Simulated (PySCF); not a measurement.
# C₄H₃F₃O₂: a tour of settings

Which settings matter for C₄H₃F₃O₂ (`O=COCC(F)=C(F)F`), and how do bad ones show?

Programs: PySCF 2.14.0, with density-fitted response routines of our own. Each step states its level of theory. These are calculated values for one molecule in the gas phase, unless marked as measured. Atoms count from 0, in the outputs and in this text.

## 1. Starting geometry

12 atoms, charge 0, multiplicity 1; geometry from: GFN2-xTB.

Bonds of the start (Å): O0–C1 1.19, C1–O2 1.33, O2–C3 1.43, C3–C4 1.50, C4–F5 1.35, C4–C6 1.33, C6–F7 1.32, C6–F8 1.32, C1–H9 1.10, C3–H10 1.09, C3–H11 1.09.

## 2. NMR shieldings: PBE0/pcSseg-1

Job settings and geometry (Å):

```
{"job": {"kind": "nmr", "xc": "PBE0", "basis": "pcSseg-1"}, "charge": 0, "multiplicity": 1}
O      1.237367    -0.349830    -1.542400
C      1.898318    -0.276481    -0.552544
O      1.523175     0.261597     0.601892
C      0.201325     0.799035     0.660630
C     -0.843824    -0.272396     0.546733
F     -0.807142    -1.216526     1.504025
C     -1.760341    -0.357172    -0.411224
F     -2.687154    -1.290385    -0.507781
F     -1.886918     0.539668    -1.372978
H      2.930502    -0.646047    -0.446678
H      0.055169     1.525755    -0.144645
H      0.140720     1.282097     1.638943
```

Method: GIAO PBE0/pcSseg-1 NMR shielding, non-relativistic, gas phase.

On the command line:

```
> OMP_NUM_THREADS=1 python probes_run.py task.json out
```

This one command runs all jobs of the session in turn.

The program printed:

```text
coarse grid: 11640 points
cycle   1  E = -603.1918134447  dE =  1.711e+00  |g| = 1.084e+00  |ddm| = 3.196e+00
cycle   2  E = -602.7884956433  dE =  4.033e-01  |g| = 1.859e+00  |ddm| = 1.754e+00
cycle   3  E = -603.3852099590  dE = -5.967e-01  |g| = 2.616e-01  |ddm| = 1.232e+00
cycle   4  E = -603.3952664532  dE = -1.006e-02  |g| = 1.215e-01  |ddm| = 2.152e-01
cycle   5  E = -603.3978068061  dE = -2.540e-03  |g| = 1.565e-02  |ddm| = 7.175e-02
cycle   6  E = -603.3978350596  dE = -2.825e-05  |g| = 9.126e-03  |ddm| = 1.822e-02
cycle   7  E = -603.3978499094  dE = -1.485e-05  |g| = 1.512e-03  |ddm| = 7.504e-03
cycle   8  E = -603.3978503138  dE = -4.045e-07  |g| = 6.059e-04  |ddm| = 1.418e-03
final grid: 118176 points
cycle   9  E = -603.4891074807  dE = -3.132e-05  |g| = 1.242e-02  |ddm| = 2.273e-02
cycle  10  E = -603.4890709491  dE =  3.653e-05  |g| = 1.926e-02  |ddm| = 1.677e-02
cycle  11  E = -603.4891338792  dE = -6.293e-05  |g| = 1.618e-03  |ddm| = 1.038e-02
cycle  12  E = -603.4891343115  dE = -4.323e-07  |g| = 5.326e-04  |ddm| = 1.160e-03
cycle  13  E = -603.4891343586  dE = -4.719e-08  |g| = 1.469e-04  |ddm| = 3.968e-04
cycle  14  E = -603.4891343627  dE = -4.042e-09  |g| = 2.982e-05  |ddm| = 1.064e-04
cycle  15  E = -603.4891343629  dE = -1.767e-10  |g| = 8.431e-06  |ddm| = 2.521e-05
converged SCF energy = -603.4891343629

GIAO shielding tensors (ppm)
atom      isotropic    diamagn.    paramagn.     s11        s22        s33       span
  0 O     -122.480     403.058    -525.539   -412.537   -253.992    299.089    711.627
  1 C       21.666     247.201    -225.535    -82.133     69.569     77.563    159.695
  2 O      131.024     398.350    -267.326    -44.668    215.023    222.717    267.385
  3 C      124.384     248.245    -123.861     95.695    121.514    155.943     60.247
  4 C       52.810     252.590    -199.780     13.650     57.845     86.935     73.285
  5 F      372.428     472.580    -100.152    312.326    375.369    429.588    117.262
  6 C       18.763     250.041    -231.278    -43.179     41.071     58.398    101.577
  7 F      271.943     469.757    -197.814    239.482    284.376    291.970     52.488
  8 F      283.207     474.491    -191.285    256.471    287.527    305.623     49.152
  9 H       23.635      26.100      -2.465     19.194     23.438     28.273      9.080
 10 H       26.485      31.061      -4.577     23.206     26.236     30.012      6.806
 11 H       26.906      28.403      -1.497     22.342     26.611     31.766      9.425
```

Run time: 13 s. Hardware: 1 thread of AMD EPYC 9R45, shared host; peak memory 0.75 GiB.

The references, computed at this level on geometries of the same kind, shield at (ppm): ¹H TMS 31.72, ¹³C TMS 186.9, ¹⁹F CFCl3 170.9, ¹⁷O H2O 336.1. Their shielding less the atom's gives the shift. The references are single molecules in the gas phase, so shifts against H2O, NH3, PH3, H3PO4 or CFCl3 are not on the usual liquid scales and can be off by tens of ppm. Atoms listed in one row are averaged.

```csv
atoms,environment,σ (ppm),δ (ppm),δ scaled to CDCl3
C6,fully substituted alkene carbon bonded to F,18.8,168.2,162.2
C1,ester carbonyl carbon,21.7,165.3,159.4
C4,fully substituted alkene carbon bonded to F,52.8,134.1,129.0
C3,allylic sp3 CH2 bonded to O,124.4,62.5,59.1
H9,hydrogen on an ester carbonyl carbon,23.63,8.08,7.73
"H10, H11",hydrogen on an allylic sp3 CH2 bonded to O,26.70,5.02,4.84
O0,ester carbonyl oxygen,-122.5,458.6,–
O2,ester alkoxy oxygen,131.0,205.1,–
F7,vinylic fluorine,271.9,-101.0,–
F8,vinylic fluorine,283.2,-112.3,–
F5,vinylic fluorine,372.4,-201.5,–
```

The scaled column applies a straight-line fit of computed shieldings to shifts measured in CDCl3; 19F shifts take a fit of their own (root-mean-square error 0.16 ppm for H, 1.9 ppm for C).

The run also stored atomic charges by several schemes (e):

```csv
atoms,Mulliken,IAO,Hirshfeld,ESP fit
O0,-0.40,-0.44,-0.25,-0.48
C1,0.44,0.40,0.18,0.63
O2,-0.44,-0.33,-0.10,-0.34
C3,0.09,-0.09,0.00,-0.07
C4,0.04,0.17,0.03,-0.05
F5,-0.26,-0.26,-0.09,-0.10
C6,0.59,0.53,0.16,0.36
F7,-0.23,-0.23,-0.06,-0.12
F8,-0.23,-0.23,-0.05,-0.13
```

Mayer bond orders: O0–C1 1.97, C1–O2 1.12, O2–C3 0.85, C3–C4 1.03, C4–F5 0.96, C4–C6 1.70, C6–F7 1.02, C6–F8 1.02.

Orbitals, density, ELF and potential are computed afterwards from the orbital file.

Frontier orbitals at PBE0/pcSseg-1, with the share of their density that lies nearest to each atom:

```csv
orbital,energy (eV),lies on
HOMO,-7.54,"C4, C6 about 29 % each; F5 11 %; F7, F8 about 8 % each"
LUMO,-0.15,C1 44 %; O0 29 %; H9 11 %
```

ELF in a plane through or near 5 of the atoms.

Ten even steps from '0' (0.00) to '9' (1.00):
```
0000000000000000000000000000
0000000000000000000000000000
0000000000000000000000000000
0000000000001100000000000000
0000000000026730000000000000
0000000000015730000000000000
0000000255103510111100000000
0000002488732344453210000000
0000000276574582367300000000
0000000037762373477411200000
0000698745720168883566630000
0000999971431038983778851000
0000899975865202653688840000
0000376315777400110377520000
0000000015776300000133200000
0000000014543100000000000000
0000000001110000000000000000
0000000000000000000000000000
0000000000000000000000000000
0000000000000000000000000000
```
The map spans 10.9 Å across and 9.3 Å up, centred on the molecule. Atoms in the plane (x, y in Å): C1 (-1.9, -0.7), O2 (-1.5, 0.6), C4 (0.9, 0.4), F7 (2.8, -0.9), H9 (-2.8, -0.8).

On the surface of density 0.002 e/bohr³ the electrostatic potential runs from -1.42 V near O0 to 1.36 V near H11.

## 3. TDDFT and polarisability: PBE0/def2-SVPD

Same as in step 2 but for these lines:

```diff
@@ -1,2 +1,2 @@
-{"job": {"kind": "nmr", "xc": "PBE0", "basis": "pcSseg-1"}, "charge": 0, "multiplicity": 1}
+{"job": {"kind": "uv", "xc": "PBE0", "basis": "def2-SVPD", "nstates": 6, "ntriplets": 2}, "charge": 0, "multiplicity": 1}
 O      1.237367    -0.349830    -1.542400
```

With the program's defaults for keys left out, this is: TDDFT PBE0/def2-SVPD, vertical, gas phase, core orbitals frozen in the response.

The program printed:

```text
coarse grid: 11640 points
cycle   1  E = -602.8416964346  dE =  1.646e+00  |g| = 1.020e+00  |ddm| = 4.988e+00
cycle   2  E = -602.4444691957  dE =  3.972e-01  |g| = 1.785e+00  |ddm| = 2.617e+00
cycle   3  E = -603.0235854893  dE = -5.791e-01  |g| = 2.554e-01  |ddm| = 1.772e+00
cycle   4  E = -603.0337658084  dE = -1.018e-02  |g| = 1.126e-01  |ddm| = 3.125e-01
cycle   5  E = -603.0360818403  dE = -2.316e-03  |g| = 1.567e-02  |ddm| = 1.155e-01
cycle   6  E = -603.0361135526  dE = -3.171e-05  |g| = 8.790e-03  |ddm| = 2.889e-02
cycle   7  E = -603.0361285812  dE = -1.503e-05  |g| = 1.499e-03  |ddm| = 1.018e-02
cycle   8  E = -603.0361290102  dE = -4.289e-07  |g| = 5.691e-04  |ddm| = 2.310e-03
final grid: 118176 points
cycle   9  E = -603.1271750469  dE = -2.727e-05  |g| = 1.166e-02  |ddm| = 1.080e-01
cycle  10  E = -603.1271395364  dE =  3.551e-05  |g| = 1.832e-02  |ddm| = 2.959e-02
cycle  11  E = -603.1271997700  dE = -6.023e-05  |g| = 1.532e-03  |ddm| = 1.712e-02
cycle  12  E = -603.1272001879  dE = -4.179e-07  |g| = 4.655e-04  |ddm| = 1.660e-03
cycle  13  E = -603.1272002267  dE = -3.875e-08  |g| = 1.254e-04  |ddm| = 5.611e-04
cycle  14  E = -603.1272002299  dE = -3.165e-09  |g| = 2.629e-05  |ddm| = 1.809e-04
cycle  15  E = -603.1272002300  dE = -1.426e-10  |g| = 7.672e-06  |ddm| = 4.871e-05
converged SCF energy = -603.1272002300

Static polarisability (au): isotropic 57.231, principal 47.547 54.615 69.531

Singlet excitations
state   eV       nm        f      main configurations
  1   5.7340    216.2   0.00172   H->L 0.58, H-1->L 0.41
  2   6.4993    190.8   0.00660   H-1->L 0.54, H->L 0.39
  3   6.7815    182.8   0.01683   H->L+2 0.62, H->L+3 0.15
  4   7.0478    175.9   0.11574   H->L+1 0.55, H->L+2 0.20, H->L+4 0.12
  5   7.3202    169.4   0.06457   H->L+3 0.35, H->L+1 0.18, H->L+4 0.18
  6   7.6711    161.6   0.04682   H-1->L+1 0.65, H->L+3 0.15, H-2->L 0.08

Triplet excitations (Tamm-Dancoff, eV): 4.3527 5.2224
```

It took 19 s on 1 thread of AMD EPYC 9R45, shared host; peak memory 0.88 GiB.

Frontier orbitals and where they lie:

```csv
orbital,eV,atoms
HOMO−3,-11.01,"O2 41 %, C3 17 %, O0 10 %"
HOMO−2,-9.66,"O2 43 %, O0 30 %, C1 8 %"
HOMO−1,-8.91,"O0 61 %, C1 12 %, O2 10 %"
HOMO,-7.69,"C4 29 %, C6 24 %, F5 12 %"
LUMO,-0.39,"C1 40 %, O0 31 %, O2 16 %"
LUMO+1,-0.10,"C6 30 %, C4 23 %, C3 9 %"
LUMO+2,0.45,"C6 20 %, C4 16 %, C3 12 %"
```

With each of the 6 states as a Gaussian band of 0.4 eV half-width at 1/e, the curve within the window shown has maxima at 174 nm (ε 7,200) L/(mol cm). Beyond the last state computed it falls off for lack of states. The curve at chosen wavelengths:

nm, ε (L/mol/cm) and a bar:
```
      156       1288 #####
      159       2311 ##########
      163       3901 ################
      166       5142 #####################
      170       6605 ############################
      173       7190 ##############################
      176       7048 #############################
      180       5785 ########################
      183       4424 ##################
      187       2710 ###########
      190       1743 #######
      193       1076 ####
      197        548 ##
      200        329 #
      204        176 #
      207        122 
      210         97 
      214         83 
      217         77 
      221         67 
      224         57 
      227         46 
      231         32 
      234         23 
      238         13 
      241          9
```

Leading natural transition orbitals of singlet state 4: the hole lies on C4, C6 about 25 % each; O0 16 %; F5, F8 about 9 % each; the particle on C6 24 %; F8 17 %; C4 14 %.

Leading natural transition orbitals of singlet state 1: the hole lies on O0 54 %; C4, C6 about 10 % each; H9 8 %; the particle on C1 44 %; O0 28 %; H9 13 %.

Further results of this job:

```csv
property,computed
dipole moment (D),2.44
polarisability (Å³),8.48
HOMO–LUMO gap (eV),7.30
−ε(HOMO) (eV),7.69
```

(Part 1 of 2 ends here.)
